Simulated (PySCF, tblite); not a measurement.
# C2H6Ge2N radical: geometry, infrared bands and EPR parameters

Aim: predict the infrared bands and EPR parameters of C2H6Ge2N radical (`N#[C][GeH][CH2][GeH3]`).

Computed with tblite 0.8.0 and PySCF 2.14.0, with density-fitted response routines of our own, on a single molecule in the gas phase. Atoms are numbered from 0 throughout.

### Step 1. The starting structure

11 atoms, charge 0, multiplicity 2; geometry from: force field or distance geometry start.

Bonds of the start (Å): N0–C1 1.16, C1–Ge2 1.89, Ge2–C3 1.95, C3–Ge4 1.94, Ge2–H5 1.55, C3–H6 1.10, C3–H7 1.10, Ge4–H8 1.54, Ge4–H9 1.54, Ge4–H10 1.55.

### Step 2. Relaxing the molecule with GFN2-xTB

What the job is given:

```
{"job": {"kind": "relax", "xc": "GFN2-xTB", "basis": "xTB"}, "charge": 0, "multiplicity": 2}
N      3.696400     0.904000    -0.423600
C      2.735000     0.510100     0.099300
Ge     1.191900    -0.169600     0.962900
C     -0.088400    -0.926000    -0.301600
Ge    -1.681600     0.185400    -0.214800
H      0.541000     0.977600     1.784300
H     -0.331200    -1.970800    -0.037300
H      0.316400    -0.873800    -1.326800
H     -2.793300    -0.567500    -0.973200
H     -1.458400     1.568100    -0.859400
H     -2.122300     0.365300     1.264200
```

Started as:

```
$ OMP_NUM_THREADS=1 python probes_run.py task.json out
```

One launch serves the whole session: the jobs run in the order shown.

What it wrote:

```text
step      E/eV     max force
  0    -380.63033    2.189
  1    -380.62694    5.302
  2    -380.76813    0.910
  3    -380.81273    0.576
  4    -380.84127    0.609
  5    -380.84787    0.304
  6    -380.85685    0.415
  7    -380.86179    0.463
  8    -380.86716    0.241
  9    -380.87033    0.159
 10    -380.87332    0.219
 11    -380.87571    0.235
 12    -380.87806    0.157
 13    -380.88017    0.136
 14    -380.88186    0.140
 15    -380.88293    0.128
 16    -380.88363    0.077
 17    -380.88431    0.104
 18    -380.88505    0.129
 19    -380.88575    0.125
 20    -380.88628    0.077
 21    -380.88661    0.040
 22    -380.88687    0.067
 23    -380.88718    0.085
 24    -380.88756    0.075
 25    -380.88789    0.058
 26    -380.88812    0.036
 27    -380.88828    0.038
 28    -380.88851    0.060
 29    -380.88887    0.076
 30    -380.88929    0.082
 31    -380.88965    0.056
 32    -380.88993    0.049
 33    -380.89031    0.067
 34    -380.89099    0.098
 35    -380.89200    0.120
 36    -380.89295    0.102
 37    -380.89346    0.047
 38    -380.89372    0.052
 39    -380.89399    0.059
 40    -380.89443    0.084
 41    -380.89499    0.119
 42    -380.89547    0.050
 43    -380.89570    0.044
 44    -380.89585    0.044
 45    -380.89618    0.056
 46    -380.89668    0.092
 47    -380.89732    0.085
 48    -380.89804    0.085
 49    -380.89884    0.082
 50    -380.89973    0.107
 51    -380.90060    0.222
 52    -380.90141    0.093
 53    -380.90211    0.128
 54    -380.90306    0.110
 55    -380.90452    0.151
 56    -380.90656    0.188
 57    -380.90843    0.165
 58    -380.90965    0.329
 59    -380.90826    0.376
 60    -380.91132    0.087
 61    -380.91213    0.148
 62    -380.91625    0.106
 63    -380.91815    0.184
 64    -380.92127    0.336
 65    -380.92271    0.178
 66    -380.92265    0.131
 67    -380.92434    0.079
 68    -380.92506    0.072
 69    -380.92642    0.065
 70    -380.92710    0.114
 71    -380.92760    0.052
 72    -380.92795    0.092
 73    -380.92831    0.085
 74    -380.92866    0.093
 75    -380.92900    0.080
 76    -380.92929    0.068
 77    -380.92955    0.039
 78    -380.92983    0.051
 79    -380.93017    0.068
 80    -380.93058    0.058
 81    -380.93101    0.168
 82    -380.93141    0.046
 83    -380.93183    0.057
 84    -380.93218    0.049
 85    -380.93248    0.052
 86    -380.93297    0.056
 87    -380.93359    0.060
 88    -380.93453    0.073
 89    -380.93587    0.092
 90    -380.93759    0.101
 91    -380.93909    0.105
 92    -380.93991    0.186
 93    -380.94022    0.192
 94    -380.94093    0.072
 95    -380.94154    0.131
 96    -380.94247    0.060
 97    -380.94324    0.069
 98    -380.94402    0.284
 99    -380.94453    0.085
100    -380.94504    0.170
101    -380.94545    0.180
102    -380.94607    0.097
103    -380.94681    0.091
104    -380.94777    0.087
105    -380.94871    0.138
106    -380.94992    0.104
107    -380.95067    0.073
108    -380.95100    0.060
109    -380.95129    0.054
110    -380.95154    0.094
111    -380.95187    0.089
112    -380.95242    0.091
113    -380.95289    0.046
114    -380.95311    0.058
115    -380.95318    0.082
116    -380.95324    0.036
117    -380.95330    0.018
118    -380.95338    0.016
119    -380.95347    0.025
120    -380.95358    0.048
121    -380.95372    0.069
122    -380.95388    0.078
123    -380.95406    0.059
124    -380.95414    0.049
125    -380.95425    0.030
126    -380.95433    0.024
127    -380.95453    0.032
128    -380.95461    0.028
129    -380.95475    0.022
130    -380.95480    0.013
131    -380.95482    0.008
```

Step by step: (not every step is listed) (the energy doesn't fall at every step)

```csv
step,energy from step 0 (eV),largest force (eV/Å)
0,0.0000,2.1890
1,0.0034,5.3016
2,-0.1378,0.9099
3,-0.1824,0.5756
4,-0.2109,0.6091
5,-0.2175,0.3042
6,-0.2265,0.4155
7,-0.2315,0.4626
8,-0.2368,0.2413
19,-0.2554,0.1253
30,-0.2590,0.0819
41,-0.2647,0.1194
52,-0.2711,0.0932
63,-0.2878,0.1845
74,-0.2983,0.0933
85,-0.3021,0.0522
96,-0.3121,0.0599
107,-0.3203,0.0732
118,-0.3230,0.0164
126,-0.3240,0.0238
127,-0.3242,0.0316
128,-0.3243,0.0284
129,-0.3244,0.0219
130,-0.3245,0.0134
131,-0.3245,0.0081
```

Distances of close pairs at the start and the end, largest changes first:

```csv
bond,before (Å),after (Å),change (Å)
Ge2–C3,1.952,2.015,+0.063
Ge4–H10,1.554,1.494,-0.060
C1–Ge2,1.894,1.948,+0.054
Ge4–H9,1.542,1.489,-0.053
Ge4–H8,1.542,1.503,-0.039
C3–Ge4,1.944,1.968,+0.024
Ge2–H5,1.554,1.570,+0.016
N0–C1,1.163,1.147,-0.016
```

The end geometry stands in the next job.

### Step 3. Infrared spectrum with GFN2-xTB

What the job is given:

```
{"job": {"kind": "ir", "xc": "GFN2-xTB", "basis": "xTB"}, "charge": 0, "multiplicity": 2}
N      2.549741     1.835181    -0.613841
C      2.118335     0.959066    -0.012000
Ge     1.450948    -0.575022     0.986275
C     -0.119491    -1.199825    -0.109980
Ge    -1.348628     0.310795    -0.396086
H      0.836938     0.207884     2.200810
H     -0.625553    -2.011141     0.412812
H      0.231242    -1.591248    -1.064553
H     -2.546763    -0.197502    -1.147958
H     -0.713428     1.400107    -1.187238
H     -1.827915     0.864376     0.905797
```

What it wrote:

```text
mode    cm-1     km/mol
  1      30.8      1.17
  2      73.6      3.06
  3     103.6      0.73
  4     120.5      2.35
  5     231.3      3.99
  6     299.0      2.47
  7     407.1     12.85
  8     437.3      2.97
  9     448.8     21.60
 10     495.1     20.65
 11     566.7     25.85
 12     608.6     96.21
 13     619.9    128.39
 14     693.0    206.63
 15     770.6    333.43
 16     844.4     74.63
 17     850.7    132.53
 18     939.2      0.51
 19    1038.4     38.86
 20    1404.4      1.55
 21    1569.6    558.63
 22    1956.7    213.87
 23    2058.0    358.62
 24    2109.2    334.85
 25    2292.7    127.86
 26    2958.4     26.97
 27    2962.7     16.24
```

The strongest bands and the atoms that carry them (share of the mass-weighted mode):

```csv
cm⁻¹,km/mol,atoms
620,128.4,"H5 67 %, C1 10 %"
693,206.6,"C3 25 %, H5 20 %, H7 20 %, H6 18 %"
771,333.4,"H10 32 %, H9 32 %, H8 30 %"
851,132.5,"H10 49 %, H9 33 %, H8 16 %"
1570,558.6,H5 98 %
1957,213.9,"H8 80 %, H10 12 %"
2058,358.6,"H10 70 %, H8 18 %, H9 11 %"
2109,334.9,"H9 81 %, H10 16 %"
```

### Step 4. EPR parameters: B3LYP/def2-TZVP-core+pcH-1

Settings changed since step 3:

```diff
@@ -1,2 +1,2 @@
-{"job": {"kind": "ir", "xc": "GFN2-xTB", "basis": "xTB"}, "charge": 0, "multiplicity": 2}
+{"job": {"kind": "epr", "basis": "pcH-1"}, "charge": 0, "multiplicity": 2}
 N      2.549741     1.835181    -0.613841
```

Method: UKS B3LYP, def2-TZVP-core on Ge, pcH-1 on C H N, non-relativistic, mean-field spin-orbit, GIAO.

What it wrote:

```text
UKS, coarse grid
  cycle   1  E = -4288.47225281  |g| = 1.89e+00
  cycle   2  E = -4288.13884259  |g| = 1.45e+00
  cycle   3  E = -4288.32318681  |g| = 9.33e-01
  cycle   4  E = -4288.59819073  |g| = 3.94e-01
  cycle   5  E = -4288.65121627  |g| = 6.86e-02
  cycle   6  E = -4288.65286843  |g| = 3.24e-02
  cycle   7  E = -4288.65335426  |g| = 5.04e-03
  cycle   8  E = -4288.65336609  |g| = 1.68e-03
  cycle   9  E = -4288.65336757  |g| = 7.39e-04
UKS, final grid
  cycle   1  E = -4288.65341837  |g| = 9.09e-04
  cycle   2  E = -4288.65341739  |g| = 1.83e-03
  cycle   3  E = -4288.65341870  |g| = 3.73e-04
  cycle   4  E = -4288.65341875  |g| = 9.14e-05
  cycle   5  E = -4288.65341877  |g| = 6.37e-05
  cycle   6  E = -4288.65341878  |g| = 3.35e-05
  cycle   7  E = -4288.65341878  |g| = 1.01e-05
E = -4288.65341878 Eh   <S^2> = 0.7524 (exact 0.7500)
g shifts (ppm)      1          2          3
  rmc          -169       -169       -169
  gc             -5         10         -8
  oz_so       -1089       2888      16256
  total       -1262       2730      16079
hyperfine (MHz)  atom isotope    a_iso     a_fc   dipolar eigenvalues
    0   14N       1.59       1.70     -3.75     -3.62      7.37
    1   13C      30.53      30.47     -6.40     -1.96      8.36
    2  73Ge    -263.83    -266.86    -59.44     28.87     30.58
    3   13C      28.26      27.93    -12.20    -12.08     24.27
    4  73Ge     -14.27     -14.40     -3.96      1.67      2.29
    5    1H     133.79     133.71     -5.71     -0.19      5.89
    6    1H      -6.75      -6.83     -6.75     -1.19      7.95
    7    1H      -5.69      -5.73     -6.84     -1.47      8.31
    8    1H      55.00      55.00     -1.04     -0.08      1.12
    9    1H      -2.40      -2.39     -1.65     -0.39      2.04
   10    1H      -0.72      -0.71     -1.88     -0.50      2.37
```

It took 4.5 min on 1 thread of Arm Neoverse V2, shared host; peak memory 1.5 GiB.

Principal g values 2.00106, 2.00505, 2.01840; g(iso) = 2.00817, against 2.00232 for a free electron.

Mean a(iso) over the nuclei that a row names, and the largest dipolar term of the row (other rows stand at the frozen geometry):

```csv
nuclei,isotope,a(iso) (MHz),"a(iso) (G, at g = 2.0023)",largest dipolar term (MHz)
Ge2,73Ge,-263.8,-94.1,-59.4
H5,1H,133.8,47.7,5.9
C1,13C,30.5,10.9,8.4
C3,13C,28.3,10.1,24.3
"H8, H9, H10",1H,17.3,6.2,2.4
Ge4,73Ge,-14.3,-5.1,-4.0
"H6, H7",1H,-6.2,-2.2,8.3
N0,14N,1.6,0.6,7.4
```

Mulliken spin populations:

```csv
atom,value (e)
N0,0.08
C1,-0.02
Ge2,0.73
C3,0.10
Ge4,0.02
H5,0.07
H6,0.00
H7,0.00
H8,0.03
H9,0.00
H10,0.00
```

In first order the couplings over 0.8 MHz of 1H, 14N give 72 distinct lines over 71.8 G, if the averaged nuclei exchange fast; the same motion can average rows kept apart here too.

The fields below are evaluated on a grid from the run's orbitals.

ELF in a plane through or near 6 of the atoms.

Values, 10 rows by 14 columns:
```
0.00 0.00 0.00 0.00 0.00 0.00 0.00 0.00 0.00 0.00 0.00 0.00 0.00 0.00
0.00 0.00 0.00 0.08 0.49 0.51 0.07 0.00 0.01 0.00 0.00 0.00 0.00 0.00
0.00 0.00 0.06 0.88 0.97 0.89 0.46 0.16 0.92 0.91 0.02 0.00 0.00 0.00
0.00 0.00 0.05 0.67 0.73 0.23 0.46 0.66 0.99 0.93 0.03 0.00 0.00 0.00
0.00 0.00 0.07 0.44 0.70 0.16 0.48 0.44 0.66 0.26 0.07 0.14 0.00 0.00
0.00 0.06 0.32 0.69 0.52 0.78 0.07 0.52 0.17 0.27 0.99 0.99 0.22 0.00
0.00 0.18 0.72 0.37 0.82 0.46 0.03 0.91 0.25 0.35 1.00 1.00 0.31 0.00
0.00 0.13 0.78 0.92 0.72 0.09 0.25 1.00 0.99 0.21 0.52 0.62 0.01 0.00
0.00 0.00 0.15 0.40 0.19 0.00 0.12 0.97 0.90 0.05 0.01 0.00 0.00 0.00
0.00 0.00 0.00 0.00 0.00 0.00 0.00 0.00 0.00 0.00 0.00 0.00 0.00 0.00
```
The map spans 10.9 Å across and 9.0 Å up, centred on the molecule. Atoms in the plane (x, y in Å): N0 (-2.8, -1.4), C1 (-2.3, -0.4), C3 (0.5, 1.0), H6 (1.1, 1.8), H8 (2.6, -0.8), H9 (0.5, -1.9).

log10 of the density (e/Å³) in the same plane.

Ten even steps from ' ' (-4.0) to '@' (1.0):
```
                                                        
            ....::::::::......                          
          ..::::--------::::::::::::..                  
        ..::----============--======--::..              
      ..::--====++++++++++++++++++++==--::..            
      ..::--==++**************######++==::::            
      ..::--++++**##%%########%%%%##**==--::..          
    ..::--==++++**%%@@%%####%%%%%%##**==--::::..        
    ..::--==****############%%%%%%##**++====--::..      
  ..::--==++**##%%####******########****++++==--::..    
  ..--==++**##%%@@%%##**++****##%%%%####****++==::::    
  ::--==++##%%%%@@%%**++++++**##@@@@%%##%%##**==--::    
  ::==++**%%@@@@%%##**++++**######%%########++==::::    
  ::--==**##%%%%##**++==++**##%%####******++==--::..    
  ..--==++**####**++======**######**++++====--::....    
    ::--==++++++++==----==++******++==------::..        
    ..::--======----::::--==========--::::::..          
          ........    ....::::::::::....                
                          ..........                    
                                                        
```
The map spans 10.9 Å across and 9.0 Å up, centred on the molecule. Atoms in the plane (x, y in Å): N0 (-2.8, -1.4), C1 (-2.3, -0.4), C3 (0.5, 1.0), H6 (1.1, 1.8), H8 (2.6, -0.8), H9 (0.5, -1.9).

On the surface of density 0.002 e/bohr³ the electrostatic potential runs from -1.81 V near N0 to 1.42 V near Ge2.

The spin density lies nearest to Ge2 62 %; H5 10 %; C3 10 %; N0 6 %.

### Step 5. Outcome

| quantity | value |
| --- | --- |
| strongest single infrared mode (GFN2-xTB) | 1570 cm⁻¹, 559 km/mol |
| zero-point energy (GFN2-xTB) | 38.4 kcal/mol |
| g(iso) (B3LYP) | 2.00817 |
| ⟨S²⟩ | 0.752 (exact 0.75) |
| largest a(iso) (averaged by class) | 73Ge on Ge2, -263.8 MHz |
| potential on the surface of density 0.002 e/bohr³, 1st and 99th percentile | -1.81 V and 1.42 V |

What this shows: Relaxing lowered the energy by 0.324 eV in 131 steps; the close pair that moved most is Ge2–C3, from 1.952 to 2.015 Å. All 27 modes are real, so the xTB geometry is a minimum. The strongest single mode, at 1570 cm⁻¹, moves mainly H5. Unscaled tight-binding wavenumbers are off by several per cent, some by more. Its intensities can rank the bands wrongly. Ge2 carries the largest spin population, 0.73 e. The isotropic g lies 5.8 ppt above the free-electron value. The hyperfine terms hold no scalar relativity, which the heavier nuclei need. These values are for one conformer; the search (at its own cheap level) found 2 more, at 0.01, 0.11 kcal/mol (those within 0.05 may be mirror or relabelled copies), and measured spectra average over such forms.
